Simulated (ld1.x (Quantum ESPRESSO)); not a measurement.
# An RRKJ potential for Lu, from input to tests, part 2 of 2

Aim: build the potential from the settings below, then test how well it stands in for the atom: other configurations, scattering, ghost states and the plane-wave cutoff that it needs.

ld1.x (Quantum ESPRESSO) 7.5; PBEsol, scalar-relativistic. Earlier steps stand in the parts before.

## (3) Configuration tests

Lu.test.in

```
 &input
   title='Lu', zed=71., rel=1, dft='PBESOL', iswitch=2,
   config='[Xe] 4f14 5d1 6s2 6p0'
 /
 &test
   file_pseudo='Lu.UPF', nconf=8,
   configts(1)='4f14 5d1 6s2 6p0',
   configts(2)='4f14 5d1 6s1 6p0',
   configts(3)='4f14 5d1 6s0 6p0',
   configts(4)='4f14 5d0 6s0 6p0',
   configts(5)='4f14 5d2 6s1 6p0',
   configts(6)='4f14 5d0 6s2 6p0',
   configts(7)='4f13 5d2 6s2 6p0',
   configts(8)='4f14 5d1 6s0 6p1'
 /
```

Command:

```console
$ ld1.x < Lu.test.in > Lu.test.out
```

Lu.test.out, the pseudopotential blocks, each with the warnings that came before it:

```text
     ---------------------- Testing the pseudopotential ----------------------

     Lu
     scalar relativistic calculation

     atomic number is 71.00   valence charge is 17.00
     dft =PBESOL   lsd =0 sic =0 latt =0  beta=0.20 tr2=1.0E-14
     mesh =1271 r(mesh) = 100.71756 xmin = -7.00 dx = 0.01250

     n l     nl             e AE (Ry)        e PS (Ry)    De AE-PS (Ry)
     4 3     4F   1(14.00)       -0.70939       -0.70939       -0.00000
     3 2     5D   1( 1.00)       -0.12991       -0.12991        0.00000
     1 0     6S   1( 2.00)       -0.34365       -0.34365        0.00000
     2 1     6P   1( 0.00)       -0.09697       -0.09697        0.00000

     eps = 9.5E-15  iter = 23

     Etot =  -29117.769752 Ry,  -14558.884876 Ha, -396167.439666 eV
     Etotps =  -293.779052 Ry,    -146.889526 Ha,   -3997.067627 eV

     Ekin =     548.037379 Ry,     274.018690 Ha,    7456.428405 eV
     Encl =    -915.094025 Ry,    -457.547013 Ha,  -12450.488484 eV
     Ehrt =     268.323914 Ry,     134.161957 Ha,    3650.732837 eV
     Ecxc =     -64.584695 Ry,     -32.292348 Ha,    -878.719543 eV
     (Ecc =     -20.881791 Ry,     -10.440896 Ha,    -284.111241 eV)
     Epseu=    -130.461626 Ry,     -65.230813 Ha,   -1775.020842 eV

     ---------------------- End of pseudopotential test ----------------------

     Warning: n=2, l=1 expected 0 nodes, found 2
     ---------------------- Testing the pseudopotential ----------------------

     Lu
     scalar relativistic calculation

     atomic number is 71.00   valence charge is 17.00
     dft =PBESOL   lsd =0 sic =0 latt =0  beta=0.20 tr2=1.0E-14
     mesh =1271 r(mesh) = 100.71756 xmin = -7.00 dx = 0.01250

     n l     nl             e AE (Ry)        e PS (Ry)    De AE-PS (Ry)
     4 3     4F   1(14.00)       -1.20411       -1.20548        0.00137
     3 2     5D   1( 1.00)       -0.58079       -0.58169        0.00090
     1 0     6S   1( 1.00)       -0.75168       -0.75225        0.00057
     2 1     6P   1( 0.00)       -0.44006       -0.44006        0.00000

     eps = 7.3E-15  iter = 22

     Etot =  -29117.226674 Ry,  -14558.613337 Ha, -396160.050714 eV
     Etotps =  -293.235633 Ry,    -146.617816 Ha,   -3989.674031 eV
     dEtot_ae =       0.543078 Ry
     dEtot_ps =       0.543419 Ry,   Delta E=      -0.000341 Ry

     Ekin =     548.449094 Ry,     274.224547 Ha,    7462.030065 eV
     Encl =    -906.587429 Ry,    -453.293715 Ha,  -12334.750352 eV
     Ehrt =     260.218324 Ry,     130.109162 Ha,    3540.450663 eV
     Ecxc =     -64.275561 Ry,     -32.137780 Ha,    -874.513552 eV
     (Ecc =     -20.881791 Ry,     -10.440896 Ha,    -284.111241 eV)
     Epseu=    -131.040061 Ry,     -65.520030 Ha,   -1782.890856 eV

     ---------------------- End of pseudopotential test ----------------------

     ---------------------- Testing the pseudopotential ----------------------

     Lu
     scalar relativistic calculation

     atomic number is 71.00   valence charge is 17.00
     dft =PBESOL   lsd =0 sic =0 latt =0  beta=0.20 tr2=1.0E-14
     mesh =1271 r(mesh) = 100.71756 xmin = -7.00 dx = 0.01250

     n l     nl             e AE (Ry)        e PS (Ry)    De AE-PS (Ry)
     4 3     4F   1(14.00)       -1.78859       -1.80267        0.01408  !
     3 2     5D   1( 1.00)       -1.10342       -1.11100        0.00758  !
     1 0     6S   1( 0.00)       -1.19811       -1.20417        0.00605  !
     2 1     6P   1( 0.00)       -0.82259       -0.82259        0.00000

     eps = 7.4E-15  iter = 19

     Etot =  -29116.254984 Ry,  -14558.127492 Ha, -396146.830207 eV
     Etotps =  -292.261030 Ry,    -146.130515 Ha,   -3976.413882 eV
     dEtot_ae =       1.514767 Ry
     dEtot_ps =       1.518022 Ry,   Delta E=      -0.003255 Ry

     Ekin =     549.203044 Ry,     274.601522 Ha,    7472.288073 eV
     Encl =    -896.367282 Ry,    -448.183641 Ha,  -12195.698166 eV
     Ehrt =     251.022333 Ry,     125.511166 Ha,    3415.332825 eV
     Ecxc =     -63.934244 Ry,     -31.967122 Ha,    -869.869705 eV
     (Ecc =     -20.881791 Ry,     -10.440896 Ha,    -284.111241 eV)
     Epseu=    -132.184880 Ry,     -66.092440 Ha,   -1798.466908 eV

     ---------------------- End of pseudopotential test ----------------------

     ---------------------- Testing the pseudopotential ----------------------

     Lu
     scalar relativistic calculation

     atomic number is 71.00   valence charge is 17.00
     dft =PBESOL   lsd =0 sic =0 latt =0  beta=0.20 tr2=1.0E-14
     mesh =1271 r(mesh) = 100.71756 xmin = -7.00 dx = 0.01250

     n l     nl             e AE (Ry)        e PS (Ry)    De AE-PS (Ry)
     4 3     4F   1(14.00)       -2.66486       -2.71999        0.05513  !
     3 2     5D   1( 0.00)       -1.84020       -1.86511        0.02491  !
     1 0     6S   1( 0.00)       -1.78754       -1.81526        0.02773  !
     2 1     6P   1( 0.00)       -1.32074       -1.32074        0.00000

     eps = 5.0E-15  iter = 19

     Etot =  -29114.792117 Ry,  -14557.396059 Ha, -396126.926885 eV
     Etotps =  -290.782277 Ry,    -145.391138 Ha,   -3956.294420 eV
     dEtot_ae =       2.977634 Ry
     dEtot_ps =       2.996775 Ry,   Delta E=      -0.019141 Ry

     Ekin =     549.028253 Ry,     274.514127 Ha,    7469.909930 eV
     Encl =    -881.275157 Ry,    -440.637579 Ha,  -11990.359345 eV
     Ehrt =     237.759527 Ry,     118.879764 Ha,    3234.883168 eV
     Ecxc =     -63.216512 Ry,     -31.608256 Ha,    -860.104459 eV
     (Ecc =     -20.881791 Ry,     -10.440896 Ha,    -284.111241 eV)
     Epseu=    -133.078388 Ry,     -66.539194 Ha,   -1810.623714 eV

     ---------------------- End of pseudopotential test ----------------------

     ---------------------- Testing the pseudopotential ----------------------

     Lu
     scalar relativistic calculation

     atomic number is 71.00   valence charge is 17.00
     dft =PBESOL   lsd =0 sic =0 latt =0  beta=0.20 tr2=1.0E-14
     mesh =1271 r(mesh) = 100.71756 xmin = -7.00 dx = 0.01250

     n l     nl             e AE (Ry)        e PS (Ry)    De AE-PS (Ry)
     4 3     4F   1(14.00)       -0.63883       -0.63250       -0.00634  !
     3 2     5D   1( 2.00)       -0.09903       -0.09878       -0.00024
     1 0     6S   1( 1.00)       -0.32650       -0.32667        0.00018
     2 1     6P   1( 0.00)       -0.09463       -0.09463        0.00000

     eps = 5.7E-15  iter = 30

     Etot =  -29117.548613 Ry,  -14558.774306 Ha, -396164.430917 eV
     Etotps =  -293.557451 Ry,    -146.778725 Ha,   -3994.052591 eV
     dEtot_ae =       0.221139 Ry
     dEtot_ps =       0.221601 Ry,   Delta E=      -0.000462 Ry

     Ekin =     548.800242 Ry,     274.400121 Ha,    7466.807682 eV
     Encl =    -916.049810 Ry,    -458.024905 Ha,  -12463.492603 eV
     Ehrt =     269.454766 Ry,     134.727383 Ha,    3666.118856 eV
     Ecxc =     -64.678414 Ry,     -32.339207 Ha,    -879.994649 eV
     (Ecc =     -20.881791 Ry,     -10.440896 Ha,    -284.111241 eV)
     Epseu=    -131.084235 Ry,     -65.542118 Ha,   -1783.491877 eV

     ---------------------- End of pseudopotential test ----------------------

     ---------------------- Testing the pseudopotential ----------------------

     Lu
     scalar relativistic calculation

     atomic number is 71.00   valence charge is 17.00
     dft =PBESOL   lsd =0 sic =0 latt =0  beta=0.20 tr2=1.0E-14
     mesh =1271 r(mesh) = 100.71756 xmin = -7.00 dx = 0.01250

     n l     nl             e AE (Ry)        e PS (Ry)    De AE-PS (Ry)
     4 3     4F   1(14.00)       -1.36254       -1.37269        0.01015  !
     3 2     5D   1( 0.00)       -0.67874       -0.68005        0.00131
     1 0     6S   1( 2.00)       -0.81487       -0.81594        0.00107
     2 1     6P   1( 0.00)       -0.48164       -0.58522        0.10359  !

     eps = 4.8E-15  iter = 26

     Etot =  -29117.380763 Ry,  -14558.690382 Ha, -396162.147209 eV
     Etotps =  -293.389543 Ry,    -146.694772 Ha,   -3991.768088 eV
     dEtot_ae =       0.388988 Ry
     dEtot_ps =       0.389509 Ry,   Delta E=      -0.000521 Ry

     Ekin =     547.423072 Ry,     273.711536 Ha,    7448.070329 eV
     Encl =    -904.270272 Ry,    -452.135136 Ha,  -12303.223828 eV
     Ehrt =     257.750414 Ry,     128.875207 Ha,    3506.873038 eV
     Ecxc =     -64.070526 Ry,     -32.035263 Ha,    -871.723913 eV
     (Ecc =     -20.881791 Ry,     -10.440896 Ha,    -284.111241 eV)
     Epseu=    -130.222231 Ry,     -65.111116 Ha,   -1771.763714 eV

     ---------------------- End of pseudopotential test ----------------------

     ---------------------- Testing the pseudopotential ----------------------

     Lu
     scalar relativistic calculation

     atomic number is 71.00   valence charge is 17.00
     dft =PBESOL   lsd =0 sic =0 latt =0  beta=0.20 tr2=1.0E-14
     mesh =1271 r(mesh) = 100.71756 xmin = -7.00 dx = 0.01250

     n l     nl             e AE (Ry)        e PS (Ry)    De AE-PS (Ry)
     4 3     4F   1(13.00)       -1.23542       -1.37193        0.13651  !
     3 2     5D   1( 2.00)       -0.20786       -0.21476        0.00689  !
     1 0     6S   1( 2.00)       -0.36985       -0.36892       -0.00093
     2 1     6P   1( 0.00)       -0.10034       -0.10034        0.00000

     eps = 6.7E-15  iter = 34

     Etot =  -29116.966523 Ry,  -14558.483261 Ha, -396156.511179 eV
     Etotps =  -292.918325 Ry,    -146.459162 Ha,   -3985.356839 eV
     dEtot_ae =       0.803229 Ry
     dEtot_ps =       0.860727 Ry,   Delta E=      -0.057498 Ry

     Ekin =     533.945934 Ry,     266.972967 Ha,    7264.704522 eV
     Encl =    -895.390936 Ry,    -447.695468 Ha,  -12182.414304 eV
     Ehrt =     258.983986 Ry,     129.491993 Ha,    3523.656636 eV
     Ecxc =     -63.405555 Ry,     -31.702777 Ha,    -862.676518 eV
     (Ecc =     -20.881791 Ry,     -10.440896 Ha,    -284.111241 eV)
     Epseu=    -127.051754 Ry,     -63.525877 Ha,   -1728.627175 eV

     ---------------------- End of pseudopotential test ----------------------

     BEWARE! Errors in PS-KS equations
     ---------------------- Testing the pseudopotential ----------------------

     Lu
     scalar relativistic calculation

     atomic number is 71.00   valence charge is 17.00
     dft =PBESOL   lsd =0 sic =0 latt =0  beta=0.20 tr2=1.0E-14
     mesh =1271 r(mesh) = 100.71756 xmin = -7.00 dx = 0.01250

     n l     nl             e AE (Ry)        e PS (Ry)    De AE-PS (Ry)
     4 3     4F   1(14.00)       -1.31178       -1.80267        0.49089  !
     3 2     5D   1( 1.00)       -0.66151       -1.11100        0.44949  !
     1 0     6S   1( 0.00)       -0.81063       -1.05382        0.24319  !
     2 1     6P   1( 1.00)       -0.49526       -1.04263        0.54737  !

     eps = 4.7E-15  iter = 32

     Etot =  -29116.913197 Ry,  -14558.456599 Ha, -396155.785653 eV
     Etotps =  -293.303660 Ry,    -146.651830 Ha,   -3990.599596 eV
     dEtot_ae =       0.856554 Ry
     dEtot_ps =       0.475392 Ry,   Delta E=       0.381163 Ry

     Ekin =     548.160415 Ry,     274.080208 Ha,    7458.102391 eV
     Encl =    -896.367284 Ry,    -448.183642 Ha,  -12195.698188 eV
     Ehrt =     251.022333 Ry,     125.511166 Ha,    3415.332828 eV
     Ecxc =     -63.934244 Ry,     -31.967122 Ha,    -869.869706 eV
     (Ecc =     -20.881791 Ry,     -10.440896 Ha,    -284.111241 eV)
     Epseu=    -132.184881 Ry,     -66.092440 Ha,   -1798.466921 eV

     ---------------------- End of pseudopotential test ----------------------
```

1 test gave no usable energy difference (4f14 5d1 6s0 6p1).

The tests as a table, with energies relative to 4f14 5d1 6s2 6p0. A star marks tests that logged a warning.

| valence configuration | charge | ΔE all-electron (eV) | error AE − PS (meV) |
| --- | --- | --- | --- |
| 4f14 5d1 6s1 6p0 * | +1 | 7.389 | -4.6 |
| 4f14 5d1 6s0 6p0 | +2 | 20.609 | -44 |
| 4f14 5d0 6s0 6p0 | +3 | 40.513 | -260 |
| 4f14 5d2 6s1 6p0 | 0 | 3.009 | -6.3 |
| 4f14 5d0 6s2 6p0 | +1 | 5.292 | -7.1 |
| 4f13 5d2 6s2 6p0 | 0 | 10.928 | -782 |

## (4) Scattering by logarithmic derivatives

Taken from the files of the generation run. The phase is arctan(r·u′/u) with u = r·R, unwrapped, with energies in Ry. A pole is an energy at which the radial function vanishes at the test radius. The pseudo phase is shifted by a multiple of π to meet the all-electron one at the reference energy. Levels narrower than the energy grid can be missing from the poles. The last column is the largest difference on the grid between −1 and +1 Ry.

```tsv
channel	radius (bohr)	reference (Ry)	poles AE	poles PS	window around the reference with phases within 0.05 rad (Ry)	largest difference near zero (rad)
s	3.93	-0.34	0.27, 3.93	0.26, 2.63	below 1.0	0.027
p	3.93	-0.10	-2.33, 1.05	-1.77, 1.01, 4.34	-1.7 to 1.8	0.008
d	3.93	-0.13	0.08, 2.57	0.08, 2.70	below 0.9	0.030
f	3.93	-0.71	-0.71, 1.93, 4.98	-0.71, 1.93	below 3.1	0.005
```

Phases (rad) along the scan:

```csv
E (Ry),d AE,d PS,f AE,f PS
-3.00,1.422,1.422,1.433,1.433
-2.52,1.408,1.408,1.422,1.422
-2.04,1.389,1.389,1.408,1.408
-1.56,1.361,1.362,1.390,1.390
-1.08,1.313,1.313,1.364,1.364
-0.60,1.190,1.190,-1.811,-1.811
-0.12,-0.957,-0.957,-1.888,-1.888
0.36,-1.784,-1.781,-2.075,-2.075
0.84,-2.237,-2.207,-3.133,-3.127
1.32,-4.080,-4.006,-4.440,-4.438
1.80,-4.541,-4.519,-4.677,-4.675
2.28,-4.667,-4.650,-4.800,-4.797
2.76,-4.739,-4.720,-4.972,-4.961
3.24,-4.805,-4.776,-6.090,-5.924
3.72,-4.904,-4.841,-7.576,-7.552
4.20,-5.211,-4.958,-7.751,-7.742
4.68,-7.134,-5.399,-7.822,-7.816
```

## (5) Cutoff and ghost test in a Bessel basis

This step uses the generator's waves and projectors in a separate script. Basis: spherical Bessel functions vanishing at 20 bohr, q² up to the cutoff; potential fixed at the reference.

All-electron valence levels (Ry): 6s -0.3437, 6p -0.0970, 5d -0.1299, 4f -0.7094. The lowest levels of each channel (Ry) by cutoff; the last column sums, over occupied levels, occupation times the distance from the level at 400 Ry. A positive value at high cutoff is not a bound level.

```csv
cutoff (Ry),s #1,s #2,s #3,p #1,p #2,p #3,d #1,f #1,Σ f·Δε (mRy)
8,-4.7561,-0.3061,0.0012,-2.2911,-0.0968,0.0440,-0.0680,0.0987,11449.7
25,-17.9631,-0.3437,-0.0041,-14.1268,-0.0969,0.0439,-0.1299,0.0987,11312.7
50,-27.5860,-3.1547,-0.3437,-22.7827,-0.0969,0.0438,-0.1299,0.0987,11312.6
100,-33.2681,-5.8930,-0.3437,-28.0043,-1.1141,-0.0969,-0.1299,0.0987,11312.4
180,-34.3816,-6.7845,-0.3437,-28.8419,-1.7212,-0.0969,-0.1299,-0.6454,895.2
300,-34.4275,-6.8422,-0.3437,-28.8813,-1.7681,-0.0969,-0.1299,-0.7090,5.2
400,-34.4279,-6.8429,-0.3437,-28.8817,-1.7686,-0.0969,-0.1299,-0.7094,0.0
```

The sum stays within 10 mRy from 300 Ry and within 1 mRy only somewhere over 300 Ry. The sum leaves out empty levels, which can need more. Ghost test: ghost states, bound below the all-electron valence or empty levels of the same l: s at -468.4 eV, p at -393.0 eV, s at -93.1 eV, p at -24.1 eV.

## (6) Results

What follows sums up all 2 parts.

```
                                                quantity                                                             value
               cutoffs for 10 and 1 mRy, occupied levels                                            300 Ry and over 300 Ry
                                            bound ghosts  s at -468.41 eV, p at -392.95 eV, s at -93.10 eV, p at -24.06 eV
                            largest test error (AE − PS)                  -782 meV, for 4f13 5d2 6s2 6p0 (1 test unsolved)
largest phase difference near zero energy, channels read                                                         0.030 rad
```

What this shows: A bound ghost (s, p) makes it unfit for use: electrons can fall into a state that the atom doesn't have. By total energies transferability is poor: the largest error is 782 meV on 10.9 eV, for 4f13 5d2 6s2 6p0. Of the tests 1 gave no usable energy difference, which is a warning in itself. The potential is very hard: the looser tolerance needs 300 Ry. The tighter tolerance needs over 300 Ry, and converged work needs a cutoff nearer that. The slowest occupied level is 4f: taken alone it needs 300 Ry to come within 1 mRy, against 18 Ry for 6s. Near zero energy the phases of the channels with partial waves agree within 0.030 rad. All of this concerns the isolated atom, not yet a solid.

Timing: the run behind this needed 2.1 s of wall time on one thread of Arm Neoverse V2. The machine was shared, so the time is rough.
